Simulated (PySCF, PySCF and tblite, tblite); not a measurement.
# valeric acid (C5H10O2): a path driven as rotation about a bond, and NMR exchange

How fast is rotation about a bond in valeric acid (C5H10O2) (`CCCCC(=O)O`), and when do the exchanging lines merge?

Computed with tblite 0.8.0 (tight binding) and PySCF 2.14.0 (DFT, with response routines of our own); each step states its level. Atoms count from 0 throughout.

## 1. The starting structure

17 atoms, charge 0, multiplicity 1; geometry from: force field or distance geometry start.

Bonds of the start (Å): C0–C1 1.51, C0–H7 1.10, C0–H8 1.10, C0–H9 1.10, C1–C2 1.55, C1–H10 1.09, C1–H11 1.09, C2–C3 1.52, C2–H12 1.10, C2–H13 1.09, C3–C4 1.50, C3–H14 1.10, C3–H15 1.08, C4–O5 1.21, C4–O6 1.36, O6–H16 0.98.

## 2. GFN2-xTB relaxation, start minimum

The job: settings as JSON, then the geometry in Å.

```
{"job": {"xc": "GFN2-xTB", "basis": "xTB", "kind": "relax"}, "charge": 0, "multiplicity": 1}
C     -2.049100     1.189900     0.797600
C     -1.008600     0.601400    -0.131400
C     -0.255000    -0.565000     0.556000
C      0.781600    -1.190100    -0.369900
C      1.996400    -0.331500    -0.548500
O      2.313900     0.655300     0.081500
O      2.781600    -0.777900    -1.559500
H     -1.596500     1.589400     1.718000
H     -2.798600     0.439000     1.080200
H     -2.580600     2.014900     0.301900
H     -1.490900     0.242100    -1.041300
H     -0.302100     1.380600    -0.408600
H     -0.998300    -1.330200     0.843500
H      0.209200    -0.213500     1.478000
H      1.120800    -2.129700     0.086700
H      0.336900    -1.415500    -1.327000
H      3.532500    -0.147200    -1.567100
```

On the command line:

```bash
OMP_NUM_THREADS=1 python ens_run.py task.json out
```

This one command runs the whole study; its stages follow in the order run.

Log:

```text
step      E/eV     max force
  0    -651.71491    1.040
  1    -651.75215    0.999
  2    -651.76197    0.617
  3    -651.76954    0.290
  4    -651.77770    0.257
  5    -651.78166    0.240
  6    -651.78555    0.133
  7    -651.78726    0.074
  8    -651.78795    0.056
  9    -651.78830    0.051
 10    -651.78861    0.037
 11    -651.78880    0.032
 12    -651.78892    0.022
 13    -651.78900    0.022
 14    -651.78907    0.017
 15    -651.78912    0.013
 16    -651.78913    0.009
 17    -651.78914    0.009
 18    -651.78916    0.008
 19    -651.78917    0.008
 20    -651.78918    0.010
 21    -651.78920    0.011
 22    -651.78922    0.013
 23    -651.78924    0.015
 24    -651.78927    0.016
 25    -651.78930    0.016
 26    -651.78934    0.015
 27    -651.78938    0.014
 28    -651.78942    0.018
 29    -651.78946    0.017
 30    -651.78949    0.015
 31    -651.78954    0.019
 32    -651.78959    0.019
 33    -651.78965    0.026
 34    -651.78971    0.025
 35    -651.78977    0.022
 36    -651.78982    0.021
 37    -651.78989    0.025
 38    -651.78997    0.033
 39    -651.79006    0.033
 40    -651.79017    0.040
 41    -651.79030    0.043
 42    -651.79045    0.039
 43    -651.79064    0.054
 44    -651.79083    0.054
 45    -651.79097    0.047
 46    -651.79081    0.138
 47    -651.79114    0.023
 48    -651.79119    0.021
 49    -651.79132    0.035
 50    -651.79140    0.036
 51    -651.79150    0.024
 52    -651.79155    0.018
 53    -651.79158    0.016
 54    -651.79163    0.016
 55    -651.79168    0.033
 56    -651.79172    0.024
 57    -651.79176    0.013
 58    -651.79179    0.014
 59    -651.79180    0.012
 60    -651.79183    0.007
 61    -651.79184    0.006
 62    -651.79185    0.006
 63    -651.79185    0.006
 64    -651.79186    0.006
 65    -651.79186    0.006
 66    -651.79187    0.006
 67    -651.79187    0.006
 68    -651.79188    0.009
 69    -651.79189    0.009
 70    -651.79190    0.008
 71    -651.79191    0.008
 72    -651.79192    0.009
 73    -651.79193    0.009
 74    -651.79194    0.016
 75    -651.79196    0.009
 76    -651.79197    0.007
 77    -651.79198    0.007
 78    -651.79199    0.008
 79    -651.79199    0.006
 80    -651.79200    0.006
 81    -651.79201    0.005
 82    -651.79202    0.005
 83    -651.79202    0.004
 84    -651.79202    0.004
 85    -651.79203    0.004
 86    -651.79203    0.003
 87    -651.79203    0.003
 88    -651.79203    0.004
 89    -651.79204    0.003
 90    -651.79204    0.003
 91    -651.79204    0.003
 92    -651.79204    0.003
 93    -651.79204    0.003
 94    -651.79205    0.004
 95    -651.79205    0.003
```

The energy fell by 0.077 eV, and the atoms moved 0.14 Å (root mean square).

## 3. Relaxed scan, rotation

The job: settings as JSON, then the geometry in Å.

```
{"job": {"xc": "GFN2-xTB", "basis": "xTB", "coordinate": [["t", [3, 4, 6, 16], 0.5], ["t", [5, 4, 6, 16], 0.5]], "kind": "drive"}, "charge": 0, "multiplicity": 1}
C     -2.042755     1.212053     0.750187
C     -0.967284     0.583551    -0.126821
C     -0.278664    -0.582251     0.579269
C      0.787293    -1.232997    -0.300219
C      1.987686    -0.340868    -0.489326
O      2.403703     0.464618     0.297837
O      2.587224    -0.565253    -1.668587
H     -1.607329     1.589234     1.672472
H     -2.804322     0.478068     1.005661
H     -2.522886     2.039451     0.233335
H     -1.418159     0.229993    -1.057561
H     -0.220400     1.337880    -0.381487
H     -1.023203    -1.332183     0.853371
H      0.195477    -0.219847     1.492960
H      1.152172    -2.148742     0.173047
H      0.391699    -1.497367    -1.281543
H      3.372750    -0.003311    -1.762504
```

Log:

```text
point  coordinate     E/eV
  0    -74.400     -651.75787
  1    -59.900     -651.66323
  2    -45.100     -651.52791
  3    -30.000     -651.38220
  4    -14.600     -651.26342
  5      1.000     -651.20411
  6     16.500     -651.21535
  7     31.800     -651.27926
  8     46.900     -651.36404
  9     61.800     -651.44286
 10     76.500     -651.49615
 11     91.100     -651.51390
```

The highest point is number 5, 12.8 kcal/mol above the first.

## 4. Nudged elastic band, leg 1

The job, as its differences from that of step 3:

```diff
@@ -1,2 +1,2 @@
-{"job": {"xc": "GFN2-xTB", "basis": "xTB", "coordinate": [["t", [3, 4, 6, 16], 0.5], ["t", [5, 4, 6, 16], 0.5]], "kind": "drive"}, "charge": 0, "multiplicity": 1}
+{"job": {"xc": "GFN2-xTB", "basis": "xTB", "kind": "neb"}, "charge": 0, "multiplicity": 1}
 C     -2.042755     1.212053     0.750187
```

Log:

```text
image   E - E0 / eV
  0       0.0000
  1       0.1338
  2       0.4689
  3       0.5906
  4       0.4034
  5       0.2786
  6       0.2746
```

The highest point is number 3, 13.6 kcal/mol above the first.

## 5. Saddle search, leg 1

The job: settings as JSON, then the geometry in Å.

```
{"job": {"xc": "GFN2-xTB", "basis": "xTB", "kind": "saddle"}, "charge": 0, "multiplicity": 1}
C     -2.049637     1.188156     0.764196
C     -0.984070     0.569604    -0.131537
C     -0.268195    -0.590158     0.557265
C      0.855615    -1.148400    -0.317493
C      1.989246    -0.154170    -0.441109
O      2.335358     0.595383     0.419751
O      2.588033    -0.132149    -1.680562
H     -1.600082     1.573895     1.676071
H     -2.799720     0.448771     1.037151
H     -2.545375     2.009518     0.252878
H     -1.445300     0.213858    -1.056395
H     -0.248728     1.331463    -0.396308
H     -0.985071    -1.382253     0.783489
H      0.164780    -0.239944     1.495704
H      1.264108    -2.054438     0.141108
H      0.487115    -1.402691    -1.312757
H      3.241921    -0.826444    -1.791452
```

Log:

```text
step      E/eV     max force
  0    -651.20140   0.0601
  1    -651.20383   0.0921
  2    -651.20512   0.1897
  3    -651.20495   0.0344
  4    -651.20606   0.0731
  5    -651.20547   0.0078
  6    -651.20612   0.0128
  7    -651.20675   0.0330
  8    -651.20638   0.0077
  9    -651.20674   0.0110
 10    -651.20709   0.0142
 11    -651.20744   0.0095
 12    -651.20790   0.0194
 13    -651.20835   0.0254
 14    -651.20878   0.0252
 15    -651.20933   0.0355
 16    -651.20985   0.0310
 17    -651.21040   0.0726
 18    -651.21012   0.0134
 19    -651.21045   0.0230
 20    -651.21073   0.0307
 21    -651.21099   0.0201
 22    -651.21123   0.0455
 23    -651.21111   0.0081
 24    -651.21125   0.0150
 25    -651.21135   0.0185
 26    -651.21143   0.0114
 27    -651.21148   0.0270
 28    -651.21149   0.0010
lowest wavenumbers (cm-1): -591.9 33.8 73.1 93.7 222.9 238.9
```

Point group C1; 1 imaginary mode, 592i cm⁻¹, carried by H16. Steps downhill from it reached both ends.

## 6. Shieldings, start: BHandHLYP/pcSseg-1 in tetrahydrofuran

The job: settings as JSON, then the geometry in Å.

```
{"job": {"kind": "nmr", "xc": "BHandHLYP", "basis": "pcSseg-1", "solvent": "tetrahydrofuran", "pop": false}, "charge": 0, "multiplicity": 1}
C     -2.042755     1.212053     0.750187
C     -0.967284     0.583551    -0.126821
C     -0.278664    -0.582251     0.579269
C      0.787293    -1.232997    -0.300219
C      1.987686    -0.340868    -0.489326
O      2.403703     0.464618     0.297837
O      2.587224    -0.565253    -1.668587
H     -1.607329     1.589234     1.672472
H     -2.804322     0.478068     1.005661
H     -2.522886     2.039451     0.233335
H     -1.418159     0.229993    -1.057561
H     -0.220400     1.337880    -0.381487
H     -1.023203    -1.332183     0.853371
H      0.195477    -0.219847     1.492960
H      1.152172    -2.148742     0.173047
H      0.391699    -1.497367    -1.281543
H      3.372750    -0.003311    -1.762504
```

Log:

```text
coarse grid: 13808 points
cycle   1  E = -346.5961113109  dE =  1.074e+00  |g| = 8.794e-01  |ddm| = 3.447e+00
cycle   2  E = -346.5419486572  dE =  5.416e-02  |g| = 1.084e+00  |ddm| = 1.141e+00
cycle   3  E = -346.7418386161  dE = -1.999e-01  |g| = 1.139e-01  |ddm| = 6.771e-01
cycle   4  E = -346.7437504788  dE = -1.912e-03  |g| = 5.972e-02  |ddm| = 9.591e-02
cycle   5  E = -346.7443536432  dE = -6.032e-04  |g| = 9.313e-03  |ddm| = 3.650e-02
cycle   6  E = -346.7443729674  dE = -1.932e-05  |g| = 2.805e-03  |ddm| = 8.377e-03
cycle   7  E = -346.7443751090  dE = -2.142e-06  |g| = 6.899e-04  |ddm| = 2.765e-03
final grid: 132176 points
cycle   8  E = -346.7946832499  dE = -2.079e-05  |g| = 3.469e-03  |ddm| = 1.216e-02
cycle   9  E = -346.7946838046  dE = -5.547e-07  |g| = 3.310e-03  |ddm| = 4.978e-03
cycle  10  E = -346.7946862034  dE = -2.399e-06  |g| = 5.113e-04  |ddm| = 2.415e-03
cycle  11  E = -346.7946862461  dE = -4.274e-08  |g| = 2.190e-04  |ddm| = 3.984e-04
cycle  12  E = -346.7946862557  dE = -9.579e-09  |g| = 4.049e-05  |ddm| = 1.856e-04
cycle  13  E = -346.7946862561  dE = -3.943e-10  |g| = 1.812e-05  |ddm| = 3.877e-05
converged SCF energy = -346.7946862561

GIAO shielding tensors (ppm)
atom      isotropic    diamagn.    paramagn.     s11        s22        s33       span
  0 C      169.902     244.939     -75.036    158.549    163.593    187.565     29.015
  1 C      160.084     248.280     -88.195    145.433    161.900    172.920     27.486
  2 C      156.524     249.250     -92.726    145.490    151.683    172.400     26.910
  3 C      150.468     250.014     -99.545    136.079    145.413    169.913     33.834
  4 C        0.849     250.096    -249.247   -105.521     30.486     77.583    183.104
  5 O      -68.187     406.295    -474.482   -315.987   -195.739    307.165    623.152
  6 O      127.241     391.150    -263.910    -34.349    153.786    262.285    296.634
  7 H       30.911      29.865       1.046     26.523     29.332     36.877     10.355
  8 H       30.907      29.309       1.598     26.712     28.971     37.039     10.327
  9 H       30.648      28.431       2.217     25.938     27.889     38.117     12.179
 10 H       30.764      32.625      -1.861     25.601     30.722     35.969     10.368
 11 H       30.596      33.664      -3.068     25.499     31.695     34.593      9.093
 12 H       30.488      32.517      -2.029     25.555     29.870     36.038     10.483
 13 H       30.082      33.365      -3.282     26.240     29.592     34.415      8.175
 14 H       29.156      28.862       0.295     24.715     27.688     35.066     10.350
 15 H       29.479      31.668      -2.189     25.269     29.360     33.808      8.539
 16 H       24.952      28.464      -3.512     19.411     21.175     34.270     14.860
```

Wall time 20 s (1 thread of Arm Neoverse V2, shared host); peak memory 0.89 GiB.

In short: HOMO -9.78 eV, LUMO 1.58 eV; dipole 2.06 D.

## 7. Shieldings, saddle of leg 1: BHandHLYP/pcSseg-1 in tetrahydrofuran

The job: settings as JSON, then the geometry in Å.

```
{"job": {"kind": "nmr", "xc": "BHandHLYP", "basis": "pcSseg-1", "solvent": "tetrahydrofuran", "pop": false}, "charge": 0, "multiplicity": 1}
C     -2.099003     1.143657     0.849776
C     -1.028035     0.624024    -0.100862
C     -0.246024    -0.533839     0.515668
C      0.829848    -1.067630    -0.427157
C      2.001468    -0.128047    -0.574967
O      2.200922     0.849035     0.077982
O      2.844266    -0.481076    -1.608039
H     -1.646191     1.504448     1.770227
H     -2.804920     0.354285     1.100797
H     -2.648624     1.963387     0.393822
H     -1.497657     0.290531    -1.029716
H     -0.336242     1.431326    -0.344250
H     -0.935021    -1.343345     0.766512
H      0.229467    -0.193715     1.437427
H      1.222193    -2.019881    -0.056412
H      0.422407    -1.252438    -1.424079
H      3.491146    -1.140722    -1.346728
```

Log:

```text
coarse grid: 13808 points
cycle   1  E = -346.5670092693  dE =  1.058e+00  |g| = 9.055e-01  |ddm| = 3.442e+00
cycle   2  E = -346.4981666273  dE =  6.884e-02  |g| = 1.148e+00  |ddm| = 1.187e+00
cycle   3  E = -346.7232148625  dE = -2.250e-01  |g| = 1.146e-01  |ddm| = 7.147e-01
cycle   4  E = -346.7252172730  dE = -2.002e-03  |g| = 6.006e-02  |ddm| = 1.012e-01
cycle   5  E = -346.7258360146  dE = -6.187e-04  |g| = 9.268e-03  |ddm| = 3.963e-02
cycle   6  E = -346.7258559944  dE = -1.998e-05  |g| = 3.201e-03  |ddm| = 9.005e-03
cycle   7  E = -346.7258588514  dE = -2.857e-06  |g| = 8.471e-04  |ddm| = 3.366e-03
final grid: 132176 points
cycle   8  E = -346.7764409345  dE = -2.191e-05  |g| = 3.643e-03  |ddm| = 1.357e-02
cycle   9  E = -346.7764413834  dE = -4.489e-07  |g| = 3.590e-03  |ddm| = 5.230e-03
cycle  10  E = -346.7764441366  dE = -2.753e-06  |g| = 5.396e-04  |ddm| = 2.542e-03
cycle  11  E = -346.7764441843  dE = -4.775e-08  |g| = 2.115e-04  |ddm| = 4.092e-04
cycle  12  E = -346.7764441929  dE = -8.559e-09  |g| = 4.182e-05  |ddm| = 1.766e-04
cycle  13  E = -346.7764441932  dE = -3.467e-10  |g| = 1.476e-05  |ddm| = 3.627e-05
converged SCF energy = -346.7764441932

GIAO shielding tensors (ppm)
atom      isotropic    diamagn.    paramagn.     s11        s22        s33       span
  0 C      169.875     244.895     -75.020    158.635    163.515    187.474     28.839
  1 C      160.369     248.139     -87.770    144.684    163.564    172.858     28.174
  2 C      156.855     249.694     -92.838    145.152    153.037    172.376     27.224
  3 C      146.139     252.233    -106.093    131.444    134.438    172.537     41.093
  4 C       -3.208     249.188    -252.395   -121.849     44.104     68.122    189.971
  5 O     -162.430     406.023    -568.453   -496.410   -297.580    306.700    803.110
  6 O      180.040     392.279    -212.240     69.039    196.777    274.303    205.264
  7 H       30.874      29.824       1.049     26.521     29.268     36.832     10.311
  8 H       30.920      29.353       1.566     26.714     29.030     37.015     10.301
  9 H       30.630      28.255       2.375     25.972     27.824     38.093     12.121
 10 H       30.821      32.570      -1.749     25.670     30.702     36.091     10.422
 11 H       30.311      33.408      -3.097     25.163     31.368     34.402      9.239
 12 H       30.582      32.927      -2.344     25.465     30.137     36.145     10.679
 13 H       30.202      33.722      -3.520     26.614     29.673     34.319      7.705
 14 H       29.119      30.481      -1.362     24.450     28.471     34.437      9.987
 15 H       29.356      31.781      -2.425     25.154     29.506     33.407      8.252
 16 H       27.591      28.391      -0.800     21.609     22.746     38.418     16.809
```

Wall time 20 s (1 thread of Arm Neoverse V2, shared host); peak memory 0.84 GiB.

This run: HOMO -9.83 eV, LUMO 1.05 eV; dipole 4.02 D.

## 8. Shieldings, end: BHandHLYP/pcSseg-1 in tetrahydrofuran

The job: settings as JSON, then the geometry in Å.

```
{"job": {"kind": "nmr", "xc": "BHandHLYP", "basis": "pcSseg-1", "solvent": "tetrahydrofuran", "pop": false}, "charge": 0, "multiplicity": 1}
C     -2.101997     1.131631     0.775364
C     -0.975249     0.621886    -0.113999
C     -0.219860    -0.530200     0.545233
C      0.905151    -1.060756    -0.341811
C      2.072603    -0.094437    -0.430062
O      2.240317     0.846389     0.286306
O      2.969050    -0.388589    -1.395562
H     -1.704381     1.487567     1.722582
H     -2.818131     0.337953     0.979429
H     -2.627237     1.952545     0.293446
H     -1.390476     0.286807    -1.068498
H     -0.276346     1.434809    -0.315703
H     -0.915644    -1.342501     0.766525
H      0.211954    -0.183037     1.485030
H      1.295738    -1.996880     0.070732
H      0.528004    -1.265904    -1.348339
H      2.727102    -1.173066    -1.904408
```

Log:

```text
coarse grid: 13808 points
cycle   1  E = -346.5851825849  dE =  1.075e+00  |g| = 8.928e-01  |ddm| = 3.444e+00
cycle   2  E = -346.5207637936  dE =  6.442e-02  |g| = 1.122e+00  |ddm| = 1.211e+00
cycle   3  E = -346.7366842760  dE = -2.159e-01  |g| = 1.093e-01  |ddm| = 7.298e-01
cycle   4  E = -346.7384187773  dE = -1.735e-03  |g| = 6.007e-02  |ddm| = 9.477e-02
cycle   5  E = -346.7390290434  dE = -6.103e-04  |g| = 9.386e-03  |ddm| = 3.781e-02
cycle   6  E = -346.7390490107  dE = -1.997e-05  |g| = 3.073e-03  |ddm| = 8.858e-03
cycle   7  E = -346.7390515195  dE = -2.509e-06  |g| = 7.209e-04  |ddm| = 3.060e-03
final grid: 132176 points
cycle   8  E = -346.7895148372  dE = -2.171e-05  |g| = 3.570e-03  |ddm| = 1.339e-02
cycle   9  E = -346.7895153152  dE = -4.780e-07  |g| = 3.502e-03  |ddm| = 5.155e-03
cycle  10  E = -346.7895179344  dE = -2.619e-06  |g| = 5.275e-04  |ddm| = 2.515e-03
cycle  11  E = -346.7895179809  dE = -4.648e-08  |g| = 2.157e-04  |ddm| = 4.205e-04
cycle  12  E = -346.7895179903  dE = -9.376e-09  |g| = 3.962e-05  |ddm| = 1.896e-04
cycle  13  E = -346.7895179907  dE = -3.719e-10  |g| = 1.832e-05  |ddm| = 3.900e-05
converged SCF energy = -346.7895179907

GIAO shielding tensors (ppm)
atom      isotropic    diamagn.    paramagn.     s11        s22        s33       span
  0 C      169.939     245.068     -75.129    158.682    163.634    187.500     28.818
  1 C      160.038     248.573     -88.535    144.473    162.714    172.927     28.454
  2 C      156.711     249.422     -92.711    145.221    152.656    172.255     27.034
  3 C      148.653     254.748    -106.094    130.475    142.777    172.707     42.232
  4 C        3.701     250.946    -247.245   -100.050     35.672     75.481    175.531
  5 O      -77.231     406.204    -483.434   -379.047   -181.765    329.121    708.168
  6 O      123.871     390.597    -266.726    -58.638    178.739    251.511    310.150
  7 H       30.872      29.891       0.982     26.482     29.294     36.842     10.360
  8 H       30.925      29.529       1.397     26.710     29.028     37.037     10.327
  9 H       30.642      28.448       2.194     25.976     27.832     38.117     12.142
 10 H       30.851      33.047      -2.195     25.690     30.786     36.078     10.388
 11 H       30.339      33.730      -3.390     25.156     31.492     34.370      9.214
 12 H       30.581      33.046      -2.465     25.480     30.095     36.168     10.688
 13 H       30.103      33.664      -3.562     26.458     29.564     34.287      7.829
 14 H       29.149      30.723      -1.575     24.468     28.328     34.650     10.183
 15 H       29.722      33.840      -4.118     25.429     29.856     33.882      8.453
 16 H       24.707      30.515      -5.809     19.886     24.123     30.112     10.226
```

Wall time 20 s (1 thread of Arm Neoverse V2, shared host); peak memory 0.98 GiB.

In short: HOMO -9.75 eV, LUMO 1.59 eV; dipole 5.37 D.

(Continued in part 2 of 2.)
